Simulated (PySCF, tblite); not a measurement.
# C₇H₁₃BO: geometry, infrared bands and NMR shifts

Wanted: the infrared bands and NMR shifts of C₇H₁₃BO (`C1CC(B2CCOC2)C1`), by calculation.

Computed with tblite 0.8.0 and PySCF 2.14.0, with density-fitted response routines of our own, on a single molecule in the gas phase. Atoms count from 0, in the outputs and in this text.

### 1 Starting geometry

22 atoms, charge 0, multiplicity 1; geometry from: force field or distance geometry start.

Bonds of the start (Å): C0–C1 1.52, C1–C2 1.54, C2–B3 1.59, B3–C4 1.54, C4–C5 1.51, C5–O6 1.41, O6–C7 1.41, C2–C8 1.53, C8–C0 1.52, C7–B3 1.59, C0–H9 1.12, C0–H10 1.11, C1–H11 1.10, C1–H12 1.11, C2–H13 1.11, C4–H14 1.10, C4–H15 1.11, C5–H16 1.11, C5–H17 1.11, C7–H18 1.11, C7–H19 1.11, C8–H20 1.12, C8–H21 1.11.

### 2 Relaxing the molecule with GFN2-xTB

The job: settings as JSON, then the geometry in Å.

```
{"job": {"kind": "relax", "xc": "GFN2-xTB", "basis": "xTB"}, "charge": 0, "multiplicity": 1}
C     -2.785400    -0.120600    -0.046500
C     -1.733900     0.163200    -1.108100
C     -0.741900     0.569300     0.003200
B      0.548800    -0.355300     0.098600
C      1.562000    -0.421200    -1.065000
C      2.872200    -0.090000    -0.386400
O      2.804200    -0.426100     0.980600
C      1.467200    -0.286300     1.392200
C     -1.813200     0.277900     1.054500
H     -3.664000     0.574900    -0.116600
H     -3.079100    -1.194000     0.002200
H     -2.006500     1.005000    -1.760000
H     -1.447300    -0.760400    -1.644900
H     -0.491400     1.653600    -0.053600
H      1.578100    -1.438100    -1.492100
H      1.322600     0.324300    -1.851800
H      3.709100    -0.647500    -0.857900
H      3.093800     0.992800    -0.477000
H      1.321400     0.680700     1.919800
H      1.202200    -1.121800     2.078600
H     -2.145200     1.205400     1.595600
H     -1.584000    -0.566400     1.733800
```

Launch:

```sh
$ OMP_NUM_THREADS=1 python probes_run.py task.json out
```

One launch serves the whole session: the jobs run in the order shown.

Standard output:

```text
step      E/eV     max force
  0    -730.74790    2.481
  1    -730.97455    1.719
  2    -731.10406    0.936
  3    -731.18250    0.503
  4    -731.21493    0.414
  5    -731.23965    0.340
  6    -731.26364    0.322
  7    -731.27978    0.255
  8    -731.28989    0.231
  9    -731.29904    0.203
 10    -731.31052    0.362
 11    -731.32363    0.454
 12    -731.33662    0.419
 13    -731.34807    0.275
 14    -731.35688    0.208
 15    -731.36231    0.154
 16    -731.36545    0.111
 17    -731.36769    0.097
 18    -731.36961    0.091
 19    -731.37123    0.098
 20    -731.37250    0.092
 21    -731.37357    0.079
 22    -731.37463    0.088
 23    -731.37580    0.078
 24    -731.37701    0.065
 25    -731.37816    0.068
 26    -731.37926    0.071
 27    -731.38043    0.083
 28    -731.38187    0.106
 29    -731.38382    0.123
 30    -731.38649    0.140
 31    -731.38985    0.164
 32    -731.39352    0.178
 33    -731.39695    0.176
 34    -731.40000    0.150
 35    -731.40264    0.108
 36    -731.40465    0.080
 37    -731.40593    0.074
 38    -731.40676    0.075
 39    -731.40748    0.073
 40    -731.40814    0.058
 41    -731.40871    0.048
 42    -731.40925    0.057
 43    -731.40991    0.061
 44    -731.41082    0.099
 45    -731.41200    0.102
 46    -731.41334    0.067
 47    -731.41435    0.071
 48    -731.41519    0.070
 49    -731.41611    0.076
 50    -731.41706    0.066
 51    -731.41785    0.064
 52    -731.41854    0.061
 53    -731.41931    0.071
 54    -731.42019    0.090
 55    -731.42090    0.063
 56    -731.42129    0.037
 57    -731.42148    0.032
 58    -731.42161    0.026
 59    -731.42177    0.025
 60    -731.42188    0.028
 61    -731.42197    0.021
 62    -731.42204    0.021
 63    -731.42212    0.022
 64    -731.42220    0.025
 65    -731.42226    0.023
 66    -731.42231    0.013
 67    -731.42234    0.014
 68    -731.42238    0.017
 69    -731.42243    0.024
 70    -731.42252    0.026
 71    -731.42262    0.029
 72    -731.42273    0.029
 73    -731.42284    0.025
 74    -731.42294    0.023
 75    -731.42301    0.016
 76    -731.42305    0.010
```

Along the way: (not every step is listed)

```tsv
step	energy from step 0 (eV)	largest force (eV/Å)
0	0.0000	2.4808
1	-0.2267	1.7194
2	-0.3562	0.9360
3	-0.4346	0.5026
4	-0.4670	0.4144
5	-0.4918	0.3399
6	-0.5157	0.3222
7	-0.5319	0.2549
8	-0.5420	0.2314
14	-0.6090	0.2084
20	-0.6246	0.0915
26	-0.6314	0.0714
32	-0.6456	0.1779
38	-0.6589	0.0754
44	-0.6629	0.0988
50	-0.6692	0.0664
56	-0.6734	0.0375
62	-0.6741	0.0206
68	-0.6745	0.0169
71	-0.6747	0.0287
72	-0.6748	0.0293
73	-0.6749	0.0254
74	-0.6750	0.0229
75	-0.6751	0.0160
76	-0.6752	0.0097
```

Distances of close pairs at the start and the end, largest changes first:

```tsv
bond	before (Å)	after (Å)	change (Å)
C8–H20	1.124	1.088	-0.036
B3–C4	1.544	1.579	+0.035
C0–H9	1.123	1.089	-0.034
C4–C5	1.512	1.539	+0.027
C2–B3	1.591	1.564	-0.026
C0–H10	1.114	1.088	-0.026
O6–C7	1.406	1.431	+0.025
C4–H15	1.110	1.089	-0.021
```

The final coordinates are the input of the step that follows.

### 3 Infrared spectrum with GFN2-xTB

The job: settings as JSON, then the geometry in Å.

```
{"job": {"kind": "ir", "xc": "GFN2-xTB", "basis": "xTB"}, "charge": 0, "multiplicity": 1}
C     -2.871521    -0.167337    -0.040239
C     -1.783900     0.071858    -1.096389
C     -0.850420     0.637133     0.003854
B      0.633493     0.148409     0.082419
C      1.623232    -0.165527    -1.107687
C      2.979783    -0.276061    -0.388829
O      2.732939    -0.688737     0.939736
C      1.493962    -0.126118     1.382447
C     -1.876493     0.188549     1.072994
H     -3.702062     0.532477    -0.113766
H     -3.269911    -1.179188    -0.002544
H     -2.047045     0.764602    -1.892986
H     -1.410013    -0.846606    -1.544038
H     -0.838800     1.730685    -0.056685
H      1.364249    -1.130197    -1.552659
H      1.658134     0.552805    -1.924899
H      3.659233    -1.007173    -0.831882
H      3.476451     0.708181    -0.384143
H      1.695668     0.809327     1.931673
H      1.072516    -0.823425     2.110609
H     -2.204242     0.960666     1.766005
H     -1.545663    -0.674938     1.646158
```

Standard output:

```text
mode    cm-1     km/mol
  1      18.4      0.15
  2      49.5      0.29
  3      89.9      3.10
  4     118.3      0.58
  5     195.5      9.60
  6     202.0      1.08
  7     332.3      0.44
  8     360.1      0.65
  9     466.6      5.61
 10     578.2      3.66
 11     645.1     13.49
 12     714.6     10.84
 13     762.5      6.35
 14     804.7     39.97
 15     819.0     10.06
 16     822.5     13.00
 17     929.8     28.82
 18     941.9      9.43
 19     966.1     26.13
 20     991.9     15.39
 21     996.4      3.45
 22    1018.7     29.58
 23    1037.0      3.49
 24    1048.5      4.75
 25    1060.8     25.03
 26    1078.4      4.84
 27    1099.6    101.38
 28    1145.1      2.74
 29    1147.3     10.59
 30    1162.6      9.17
 31    1185.8      4.65
 32    1191.0      3.65
 33    1206.7     26.38
 34    1207.9      7.95
 35    1233.0      4.53
 36    1240.4     19.47
 37    1248.1      1.59
 38    1263.6      0.39
 39    1265.0      5.61
 40    1299.9     81.02
 41    1319.6      8.82
 42    1442.6     19.55
 43    1443.0      6.65
 44    1476.2      0.03
 45    1482.8      0.04
 46    1488.9      0.77
 47    1498.9      0.35
 48    2815.3     40.73
 49    2833.4     95.96
 50    2919.3     21.81
 51    2952.2     12.26
 52    2954.6     39.63
 53    2969.3     51.61
 54    2991.6      2.85
 55    3002.2     11.85
 56    3008.9     16.76
 57    3011.8     36.58
 58    3016.3     87.59
 59    3017.7     89.68
 60    3020.2     66.82
```

The strongest bands and the atoms that carry them (share of the mass-weighted mode):

```tsv
cm⁻¹	km/mol	atoms
1100	101.4	B3 29 %, O6 11 %, C2 11 %, C7 10 %
1300	81.0	C2 29 %, B3 20 %
2815	40.7	H18 90 %
2833	96.0	H17 90 %
2969	51.6	H16 87 %
3016	87.6	H9 53 %, H20 21 %, H11 15 %
3018	89.7	H12 42 %, H21 20 %, H11 19 %, H20 11 %
3020	66.8	H21 46 %, H10 23 %, H12 20 %
```

### 4 Nuclear shieldings: PBE0/pcSseg-1

Settings changed since step 3:

```diff
@@ -1,2 +1,2 @@
-{"job": {"kind": "ir", "xc": "GFN2-xTB", "basis": "xTB"}, "charge": 0, "multiplicity": 1}
+{"job": {"kind": "nmr", "xc": "PBE0", "basis": "pcSseg-1"}, "charge": 0, "multiplicity": 1}
 C     -2.871521    -0.167337    -0.040239
```

Method: GIAO PBE0/pcSseg-1 NMR shielding, non-relativistic, gas phase.

Standard output:

```text
coarse grid: 17840 points
cycle   1  E = -373.9529228474  dE =  1.176e+00  |g| = 6.382e-01  |ddm| = 4.152e+00
cycle   2  E = -373.8963366642  dE =  5.659e-02  |g| = 8.594e-01  |ddm| = 1.432e+00
cycle   3  E = -374.0426011229  dE = -1.463e-01  |g| = 9.789e-02  |ddm| = 8.945e-01
cycle   4  E = -374.0441222807  dE = -1.521e-03  |g| = 4.065e-02  |ddm| = 9.700e-02
cycle   5  E = -374.0444818662  dE = -3.596e-04  |g| = 7.308e-03  |ddm| = 3.941e-02
cycle   6  E = -374.0444921333  dE = -1.027e-05  |g| = 2.001e-03  |ddm| = 7.669e-03
cycle   7  E = -374.0444930819  dE = -9.485e-07  |g| = 3.338e-04  |ddm| = 2.088e-03
final grid: 170712 points
cycle   8  E = -374.1081981599  dE = -4.828e-05  |g| = 1.323e-02  |ddm| = 3.619e-02
cycle   9  E = -374.1081668303  dE =  3.133e-05  |g| = 1.854e-02  |ddm| = 2.293e-02
cycle  10  E = -374.1082350803  dE = -6.825e-05  |g| = 1.597e-03  |ddm| = 1.385e-02
cycle  11  E = -374.1082356003  dE = -5.199e-07  |g| = 2.347e-04  |ddm| = 1.654e-03
cycle  12  E = -374.1082356106  dE = -1.029e-08  |g| = 5.930e-05  |ddm| = 2.384e-04
cycle  13  E = -374.1082356112  dE = -6.190e-10  |g| = 2.938e-05  |ddm| = 7.363e-05
converged SCF energy = -374.1082356112

GIAO shielding tensors (ppm)
atom      isotropic    diamagn.    paramagn.     s11        s22        s33       span
  0 C      166.955     253.741     -86.786    154.366    165.491    181.009     26.643
  1 C      159.896     248.603     -88.707    137.122    159.151    183.414     46.292
  2 C      156.269     249.841     -93.572    146.423    153.840    168.545     22.122
  3 B        4.934     183.913    -178.979    -45.365    -38.425     98.591    143.956
  4 C      155.887     254.395     -98.508    141.646    153.558    172.457     30.811
  5 C      112.657     244.410    -131.753     66.868    103.389    167.714    100.846
  6 O      293.601     395.901    -102.300    208.157    294.491    378.154    169.997
  7 C      112.858     254.329    -141.471     82.160    100.133    156.280     74.120
  8 C      159.575     249.511     -89.936    138.498    158.199    182.028     43.530
  9 H       29.531      29.913      -0.382     26.384     27.258     34.951      8.567
 10 H       29.819      29.955      -0.137     26.608     26.686     36.162      9.554
 11 H       29.202      30.788      -1.586     25.702     27.261     34.643      8.941
 12 H       29.535      32.110      -2.575     25.940     29.411     33.253      7.314
 13 H       29.146      32.297      -3.152     27.001     27.638     32.799      5.798
 14 H       30.136      31.995      -1.859     25.172     29.561     35.674     10.502
 15 H       30.314      32.078      -1.764     25.990     29.848     35.104      9.114
 16 H       27.112      27.826      -0.714     22.493     26.452     32.392      9.899
 17 H       27.942      28.856      -0.913     22.417     27.669     33.741     11.324
 18 H       27.969      30.548      -2.579     22.556     28.183     33.167     10.611
 19 H       27.238      31.704      -4.467     23.046     26.532     32.135      9.089
 20 H       29.301      30.736      -1.435     25.859     27.262     34.783      8.924
 21 H       29.576      32.131      -2.555     25.959     29.127     33.642      7.683
```

Run time: 91 s. Hardware: 1 thread of Arm Neoverse N1, shared host; peak memory 1 GiB.

Shifts follow as δ = σ(reference) − σ, with reference shieldings (ppm) from runs at the same level and on the same kind of geometry: 1H TMS 31.72, 13C TMS 186.9, 17O H2O 336.1, 11B BF3·OEt2 100.1. The references are single molecules in the gas phase, so shifts against H2O, NH3, PH3, H3PO4 or CFCl3 are not on the usual liquid scales and can be off by tens of ppm. Atoms listed in one row are averaged.

```tsv
atoms	environment	σ (ppm)	δ (ppm)	δ scaled to CDCl3
C5	sp3 CH2 bonded to O	112.7	74.3	70.6
C7	sp3 CH2 bonded to B and O	112.9	74.1	70.4
C4	sp3 CH2 bonded to B	155.9	31.0	28.4
C2	sp3 CH bonded to B	156.3	30.7	28.0
C1, C8	sp3 CH2 in a ring	159.7	27.2	24.6
C0	sp3 CH2 in a ring	167.0	20.0	17.6
H16, H17	hydrogen on an sp3 CH2 bonded to O	27.53	4.19	4.06
H18, H19	hydrogen on an sp3 CH2 bonded to B and O	27.60	4.11	3.98
H13	hydrogen on an sp3 CH bonded to B	29.15	2.57	2.53
H11, H20	hydrogen on an sp3 CH2 in a ring	29.25	2.47	2.43
H9	hydrogen on an sp3 CH2 in a ring	29.53	2.19	2.17
H12, H21	hydrogen on an sp3 CH2 in a ring	29.56	2.16	2.14
H10	hydrogen on an sp3 CH2 in a ring	29.82	1.90	1.89
H14, H15	hydrogen on an sp3 CH2 bonded to B	30.22	1.49	1.51
B3	boron bonded to 3 C, in a 5-membered ring	4.9	95.1	–
O6	ether oxygen	293.6	42.5	–
```

The scaled column applies a straight-line fit of computed shieldings to shifts measured in CDCl3 (root-mean-square error 0.16 ppm for H, 1.9 ppm for C).

Charges from the same density, by scheme (e):

```tsv
atoms	Mulliken	IAO	Hirshfeld	ESP fit
C0	-0.22	-0.26	-0.07	0.10
C1, C8	-0.18	-0.26	-0.07	-0.15
C2	-0.51	-0.25	-0.09	0.04
B3	0.64	0.31	0.20	0.29
C4	-0.53	-0.43	-0.15	-0.37
C5	0.09	-0.04	0.00	0.23
O6	-0.53	-0.41	-0.17	-0.48
C7	-0.15	-0.21	-0.08	0.16
```

Mayer bond orders: C0–C1 1.05, C1–C2 1.04, C2–B3 0.92, B3–C4 0.96, C4–C5 1.05, C5–O6 0.94, O6–C7 0.89, C2–C8 1.04, C8–C0 1.05, C7–B3 1.02.

Ring of atoms C0, C1, C2, C8: NICS(0) 0.8, NICS(1) 0.5, NICS(1)zz 5.7 ppm (means of both faces).

Ring of atoms B3, C4, C5, O6, C7: NICS(0) -1.2, NICS(1) -2.6, NICS(1)zz -4.3 ppm (means of both faces).

The fields below are evaluated on a grid from the run's orbitals.

Frontier orbitals at PBE0/pcSseg-1, with the share of their density that lies nearest to each atom:

```tsv
orbital	energy (eV)	lies on
HOMO	-6.84	O6 62 %; H17, H18 about 9 % each
LUMO	-0.72	B3 55 %; H13, H14, H18 about 7 % each
```

ELF in a plane through or near 7 of the atoms.

Values, 10 rows by 14 columns:
```
0.00 0.00 0.00 0.00 0.00 0.00 0.00 0.00 0.00 0.00 0.00 0.00 0.00 0.00
0.00 0.00 0.00 0.00 0.00 0.02 0.00 0.00 0.00 0.00 0.00 0.00 0.00 0.00
0.00 0.00 0.00 0.00 0.03 0.38 0.08 0.00 0.03 0.21 0.16 0.00 0.00 0.00
0.00 0.00 0.01 0.56 0.23 0.61 0.30 0.01 0.37 0.86 0.67 0.00 0.00 0.00
0.00 0.00 0.01 0.18 0.50 0.61 0.77 0.64 0.89 0.27 0.52 0.51 0.07 0.00
0.00 0.00 0.15 0.73 0.57 0.69 0.12 0.90 0.74 0.44 0.63 1.00 0.69 0.00
0.00 0.00 0.12 0.33 0.68 0.29 0.54 0.08 0.50 0.25 0.30 0.58 0.08 0.00
0.00 0.00 0.00 0.01 0.35 0.86 0.15 0.01 0.39 0.93 0.30 0.00 0.00 0.00
0.00 0.00 0.00 0.00 0.02 0.06 0.01 0.00 0.03 0.14 0.02 0.00 0.00 0.00
0.00 0.00 0.00 0.00 0.00 0.00 0.00 0.00 0.00 0.00 0.00 0.00 0.00 0.00
```
The map spans 12.7 Å across and 9.4 Å up, centred on the molecule. Atoms in the plane (x, y in Å): C1 (1.8, -1.2), B3 (-0.6, 0.1), C4 (-1.7, -1.1), C5 (-3.0, -0.3), C7 (-1.5, 1.4), C8 (1.9, 1.0), H9 (3.7, -0.2).

log10 of the density (e/Å³) in the same plane.

Values, 10 rows by 14 columns:
```
-4.0 -4.0 -4.0 -4.0 -4.0 -4.0 -4.0 -4.0 -4.0 -4.0 -4.0 -4.0 -4.0 -4.0
-4.0 -4.0 -4.0 -4.0 -2.9 -2.5 -2.7 -3.5 -3.3 -3.1 -3.4 -4.0 -4.0 -4.0
-4.0 -4.0 -4.0 -2.8 -1.8 -1.1 -1.5 -2.4 -2.0 -1.6 -2.0 -3.3 -4.0 -4.0
-4.0 -4.0 -2.6 -1.2 -0.6  0.2 -0.5 -1.6 -0.6  0.0 -0.9 -2.4 -3.5 -4.0
-4.0 -3.4 -1.9 -0.7 -0.1 -0.2  0.0 -0.4  0.1  0.4 -0.4 -1.2 -2.3 -3.9
-4.0 -2.9 -1.3  0.1  0.2 -0.1  0.1  0.0  0.1 -0.1  0.1 -0.1 -1.7 -3.6
-4.0 -3.1 -1.6 -0.7 -0.2  0.8 -0.5 -1.0  0.1  0.3 -0.6 -1.3 -2.3 -4.0
-4.0 -4.0 -2.9 -2.3 -1.2 -0.5 -1.4 -2.0 -0.8 -0.4 -1.4 -2.8 -3.7 -4.0
-4.0 -4.0 -4.0 -3.6 -2.6 -2.2 -2.7 -3.0 -2.3 -2.1 -2.6 -4.0 -4.0 -4.0
-4.0 -4.0 -4.0 -4.0 -4.0 -4.0 -4.0 -4.0 -4.0 -3.9 -4.0 -4.0 -4.0 -4.0
```
The map spans 12.7 Å across and 9.4 Å up, centred on the molecule. Atoms in the plane (x, y in Å): C1 (1.8, -1.2), B3 (-0.6, 0.1), C4 (-1.7, -1.1), C5 (-3.0, -0.3), C7 (-1.5, 1.4), C8 (1.9, 1.0), H9 (3.7, -0.2).

On the surface of density 0.002 e/bohr³ the electrostatic potential runs from -1.77 V near O6 to 1.08 V near B3.

### 5 Outcome

```
                                                               quantity                                               value
                              strongest single infrared mode (GFN2-xTB)                               1100 cm⁻¹, 101 km/mol
                                           zero-point energy (GFN2-xTB)                                      118.1 kcal/mol
13C shifts against TMS (PBE0/pcSseg-1, means over atoms taken as alike)              74.3, 74.1, 31.0, 30.7, 27.2, 20.0 ppm
 1H shifts against TMS (PBE0/pcSseg-1, means over atoms taken as alike)  4.19, 4.11, 2.57, 2.47, 2.19, 2.16, 1.90, 1.49 ppm
                            11B shifts against BF3·OEt2 (PBE0/pcSseg-1)                                            95.1 ppm
                                 17O shifts against H2O (PBE0/pcSseg-1)                                            42.5 ppm
                                  surface potential, least and greatest                                  -1.77 V and 1.08 V
```

What this shows: Relaxing lowered the energy by 0.675 eV in 76 steps; the close pair that moved most is C8–H20, from 1.124 to 1.088 Å. All 60 modes are real, so the xTB geometry is a minimum. The strongest single mode, at 1100 cm⁻¹, has its largest shares on B3, O6, C2 and C7 (the list is cut at 4 atoms). Unscaled tight-binding wavenumbers are off by several per cent, some by more. Its intensities can rank the bands wrongly. C5 (sp3 CH2 bonded to O) lies farthest downfield among carbon, at 74.3 ppm; pulled downfield by the heteroatom. The most deshielded hydrogen is H16, H17 (mean) (hydrogen on an sp3 CH2 bonded to O), at 4.19 ppm: its carbon carries O, which withdraws density. At PBE0/pcSseg-1: The largest span, 170 ppm, is at O6, where the paramagnetic term is -102 ppm. At PBE0/pcSseg-1, counted by nearest atom on the grid, the HOMO lies on O6 62 %; H17, H18 about 9 % each, the LUMO on B3 55 %; H13, H14, H18 about 7 % each.
